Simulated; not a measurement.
# Be4Os: what a guessed cell relaxes into, part 3 of 3

Where does this trial cell of Be4Os go when cell and atoms are let free?

DFT PBE, scalar-relativistic, plane waves, PAW.

### 6 Results

This closing draws on all 3 parts. Changes of volume or cell count from the first structure of part 1.

```
                              quantity                                                                      value
symmetry at the end (tolerance 0.05 Å)                                               space group I4/mmm (No. 139)
                     conventional cell  a = 5.655 Å, b = 5.655 Å, c = 3.588 Å, α = 90.00°, β = 90.00°, γ = 90.00°
                                volume                                                              11.48 Å³/atom
              energy over the elements                                                              +0.12 eV/atom
                       gap on the mesh                                                               none (metal)
```

The space group I4/mmm (No. 139) is kept, and the volume per atom grows by 17.8 % from the first guess. The formation energy is positive, so the separate elements lie lower. No finished test with a distortion of lower symmetry is shown, so the end may be a saddle point. The runs treat Os without spin-orbit coupling. Other magnetic orders were not searched.

Wall times with 5 atoms in the input, where recorded: PBE single point (2 runs), 2.3 to 8.3 s each; PBE cell relaxation (2 runs), 34 to 55 s each. They ran on one thread of Intel Xeon at 2.7 GHz. The times give a sense of scale, and aren't a controlled comparison. The hosts were shared, so the times are rough. The program was a development build.
